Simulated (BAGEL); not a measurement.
# PBE0/6-31G(d) (density fitting with cc-pvqz-jkfit, spherical functions) run of C4H2O3 (maleic anhydride)

Aim: the energy change on altering one bond length of C4H2O3 (maleic anhydride) at PBE0/6-31G* (density fitting with cc-pvqz-jkfit, spherical functions), from 2 runs. 

The calculation is run with BAGEL 1.2.2.

3 further runs of the same task are left out: 3 set aside as unsound or not needed.

**1. The structure to begin with**

The species is C4H2O3 (9 atoms), meant as a singlet with charge 0. SMILES: `O=C1C=CC(=O)O1`. The shape is that of a PBE0-D4/def2-TZVP optimisation.

Bond lengths: O1–C2 1.187 Å, C2–C3 1.483 Å, C3–C4 1.327 Å, C4–C5 1.483 Å, C5–O6 1.187 Å, C2–O7 1.379 Å, C5–O7 1.379 Å, C3–H8 1.080 Å, C4–H9 1.080 Å. Some angles: O1–C2–C3 129.7°, O1–C2–O7 122.7°, C3–C2–O7 107.7°, C2–C3–C4 108.0°, C3–C4–C5 108.0°, C4–C5–O6 129.7°, C4–C5–O7 107.7°, O6–C5–O7 122.7°, C2–O7–C5 108.7°, C2–C3–H8 122.1°.

**2. A single-point energy at PBE0/6-31G(d) (density fitting with cc-pvqz-jkfit, spherical functions)**

File input.json:

```json
{ "bagel": [

{
  "title": "molecule",
  "basis": "6-31gs.json",
  "df_basis": "cc-pvqz-jkfit",
  "angstrom": "true",
  "geometry": [
    { "atom": "O", "xyz": [       1.550800,      -0.922080,      -1.678180 ] },
    { "atom": "C", "xyz": [       0.808950,      -0.408060,      -0.907910 ] },
    { "atom": "C", "xyz": [       0.122230,      -0.984350,       0.273600 ] },
    { "atom": "C", "xyz": [      -0.607550,      -0.026310,       0.830050 ] },
    { "atom": "C", "xyz": [      -0.423770,       1.210200,       0.031960 ] },
    { "atom": "O", "xyz": [      -0.894740,       2.288270,       0.186300 ] },
    { "atom": "O", "xyz": [       0.440340,       0.917020,      -1.001400 ] },
    { "atom": "H", "xyz": [       0.247960,      -2.016800,       0.563920 ] },
    { "atom": "H", "xyz": [      -1.244200,      -0.057890,       1.701670 ] }
  ]
},

{ "title": "ks", "xc_func": "pbe0", "charge": 0 },

{ "title": "print", "file": "orbitals.molden", "orbitals": "true" }

]}
```

The basis set 6-31G* is read from a file made from the Basis Set Exchange's data (not shown).

Started as:

```sh
$ BAGEL_NUM_THREADS=1 BAGEL input.json > input.out
```

The log of the run:

```text
* using 1 threads per process

  ===============================================================
  ===============================================================

  *** Geometry ***

  { "atom" : "O", "xyz" : [      2.930587,     -1.742479,     -3.171301 ] },
  { "atom" : "C", "xyz" : [      1.528694,     -0.771122,     -1.715701 ] },
  { "atom" : "C", "xyz" : [      0.230981,     -1.860152,      0.517029 ] },
  { "atom" : "C", "xyz" : [     -1.148103,     -0.049719,      1.568567 ] },
  { "atom" : "C", "xyz" : [     -0.800809,      2.286947,      0.060396 ] },
  { "atom" : "O", "xyz" : [     -1.690814,      4.324204,      0.352056 ] },
  { "atom" : "O", "xyz" : [      0.832122,      1.732917,     -1.892372 ] },
  { "atom" : "H", "xyz" : [      0.468576,     -3.811200,      1.065654 ] },
  { "atom" : "H", "xyz" : [     -2.351197,     -0.109396,      3.215690 ] },

  Number of auxiliary basis functions:      844

  Since a DF basis is specified, we compute 2- and 3-index integrals:
    o Being stored without compression. Storage requirement is 0.070 GB

  Number of basis functions:      102
  Number of electrons      :       50

    * METHOD: MOLECULE                             2.82

  *** Kohn-Sham DFT ***

    * Removing 19245 points whose weight is below 1.00e-10
    * Grid points: 114909

  === Nuclear Repulsion ===
   276.6690906990

       - DIIS with orbital gradients will be used.

  === KS iteration (pbe0 / 6-31gs.json) ===
      0       -332.46368612          0.14128579           1.73
      1       -313.48347321          0.17403823           1.44
      2       -274.66684110          0.22912023           1.83
      3       -353.70721669          0.14210341           1.67
      4       -367.04742763          0.12693337           1.55
      5       -377.68317359          0.03897730           1.56
      6       -378.30022165          0.03084915           1.68
      7       -378.86385056          0.00493208           1.70
      8       -378.87526161          0.00147939           1.70
      9       -378.87599379          0.00098259           1.66
     10       -378.87662753          0.00031614           1.73
     11       -378.87669627          0.00003084           1.63
     12       -378.87669633          0.00003036           1.75
     13       -378.87669696          0.00000606           1.83
     14       -378.87669697          0.00000431           1.93
     15       -378.87669699          0.00000082           1.92
     16       -378.87669699          0.00000052           2.01
     17       -378.87669699          0.00000023           1.93
     18       -378.87669699          0.00000007           1.75
     19       -378.87669699          0.00000001           1.56
     20       -378.87669699          0.00000002           1.34
     21       -378.87669699          0.00000000           1.64
    * SCF iteration converged.

    * Permanent dipole moment:
           (    0.490433,     1.021282,    -1.115250) a.u.

    * METHOD: KS                                  39.68

    * METHOD: PRINT                                0.09

  ===============================================================
```

Run time: 43 s. Hardware: 1 thread of AMD EPYC, shared host; peak memory 0.58 GiB.

**3. The distorted shape**

File calc.json:

```json
{ "bagel": [

{
  "title": "molecule",
  "basis": "6-31gs.json",
  "df_basis": "cc-pvqz-jkfit",
  "angstrom": "true",
  "geometry": [
    { "atom": "O", "xyz": [    2.314759,   -0.884185,   -2.724096 ] },
    { "atom": "C", "xyz": [    1.572909,   -0.370165,   -1.953826 ] },
    { "atom": "C", "xyz": [    0.886189,   -0.946455,   -0.772316 ] },
    { "atom": "C", "xyz": [    0.156409,    0.011585,   -0.215866 ] },
    { "atom": "C", "xyz": [    0.340189,    1.248095,   -1.013956 ] },
    { "atom": "O", "xyz": [   -0.130781,    2.326165,   -0.859616 ] },
    { "atom": "O", "xyz": [    1.204299,    0.954915,   -2.047316 ] },
    { "atom": "H", "xyz": [    1.011919,   -1.978905,   -0.481996 ] },
    { "atom": "H", "xyz": [   -1.244200,   -0.057890,    1.701670 ] }
  ]
},
{ "title": "ks", "xc_func": "pbe0" },
{ "title": "print", "file": "orbitals.molden", "orbitals": "true" }

]}
```

The basis set 6-31G* is read from a file made from the Basis Set Exchange's data (not shown).

Started as:

```sh
$ BAGEL_NUM_THREADS=1 BAGEL calc.json > calc.out
```

The log of the run:

```text
* using 1 threads per process

  ===============================================================
  ===============================================================

  *** Geometry ***

  { "atom" : "O", "xyz" : [      4.374261,     -1.670867,     -5.147795 ] },
  { "atom" : "C", "xyz" : [      2.972367,     -0.699510,     -3.692196 ] },
  { "atom" : "C", "xyz" : [      1.674655,     -1.788541,     -1.459466 ] },
  { "atom" : "C", "xyz" : [      0.295570,      0.021892,     -0.407928 ] },
  { "atom" : "C", "xyz" : [      0.642864,      2.358558,     -1.916099 ] },
  { "atom" : "O", "xyz" : [     -0.247140,      4.395815,     -1.624439 ] },
  { "atom" : "O", "xyz" : [      2.275795,      1.804528,     -3.868867 ] },
  { "atom" : "H", "xyz" : [      1.912250,     -3.739588,     -0.910840 ] },
  { "atom" : "H", "xyz" : [     -2.351197,     -0.109396,      3.215690 ] },

  Number of auxiliary basis functions:      844

  Since a DF basis is specified, we compute 2- and 3-index integrals:
    o Being stored without compression. Storage requirement is 0.070 GB

  Number of basis functions:      102
  Number of electrons      :       50

    * METHOD: MOLECULE                             3.58

  *** Kohn-Sham DFT ***

    * Removing 18192 points whose weight is below 1.00e-10
    * Grid points: 115962

  === Nuclear Repulsion ===
   272.8463440801

       - DIIS with orbital gradients will be used.

  === KS iteration (pbe0 / 6-31gs.json) ===
      0       -332.99323880          0.14235609           1.80
      1       -289.23180383          0.18102790           1.69
      2       -272.02393079          0.21810355           1.79
      3       -346.39641729          0.13576675           2.02
      4       -330.93796031          0.16795665           1.77
      5       -377.47849337          0.04093864           1.80
      6       -378.00952745          0.03039279           1.57
      7       -378.53003273          0.01391097           1.74
      8       -378.48268190          0.01539240           2.07
      9       -378.66683815          0.00358499           2.02
     10       -378.67520387          0.00205119           1.96
     11       -378.67808768          0.00057981           1.92
     12       -378.67803535          0.00065884           1.84
     13       -378.67841998          0.00012360           1.64
     14       -378.67842649          0.00006992           1.57
     15       -378.67842862          0.00003949           1.52
     16       -378.67842949          0.00001941           1.69
     17       -378.67842972          0.00001130           1.97
     18       -378.67842976          0.00000714           2.16
     19       -378.67842979          0.00000405           2.26
     20       -378.67842980          0.00000131           1.84
     21       -378.67842980          0.00000173           1.81
     22       -378.67842981          0.00000066           2.15
     23       -378.67842981          0.00000043           1.98
     24       -378.67842981          0.00000019           1.62
     25       -378.67842981          0.00000010           1.66
     26       -378.67842981          0.00000008           1.51
     27       -378.67842981          0.00000003           1.38
     28       -378.67842981          0.00000004           1.44
     29       -378.67842981          0.00000001           1.46
     30       -378.67842981          0.00000001           1.50
    * SCF iteration converged.

    * Permanent dipole moment:
           (    0.352047,     0.983560,    -0.912057) a.u.

    * METHOD: KS                                  57.62

    * METHOD: PRINT                                0.07

  ===============================================================
```

Run time: 62 s. Hardware: 1 thread of AMD EPYC, shared host; peak memory 0.59 GiB.

**4. Results**

At PBE0/6-31G* (density fitting with cc-pvqz-jkfit, spherical functions):

| quantity | value |
| --- | --- |
| first shape: total energy | -378.87670 Eh |
| first shape: dipole moment | 4.04 D |
| first shape: HOMO energy | -8.46 eV |
| first shape: LUMO energy | -2.97 eV |
| first shape: HOMO–LUMO gap | 5.49 eV |
| distorted shape: total energy | -378.67843 Eh |
| distorted shape: dipole moment | 3.52 D |
| distorted shape: HOMO energy | -8.34 eV |
| distorted shape: LUMO energy | -4.54 eV |
| distorted shape: HOMO–LUMO gap | 3.80 eV |
| energy change with the C4–H9 bond stretched from 1.080 to 2.376 Å | 5.395 eV |

What this shows: One bond (distorted shape) is far stretched, which a spin-restricted single reference describes badly; a broken-symmetry solution may lie lower. With the C4–H9 bond stretched from 1.080 to 2.376 Å the energy rises by 5.40 eV (521 kJ/mol). The first shape isn't relaxed at this level, so the change isn't measured from a minimum. A restricted reference can't describe the breaking bond well at this length.
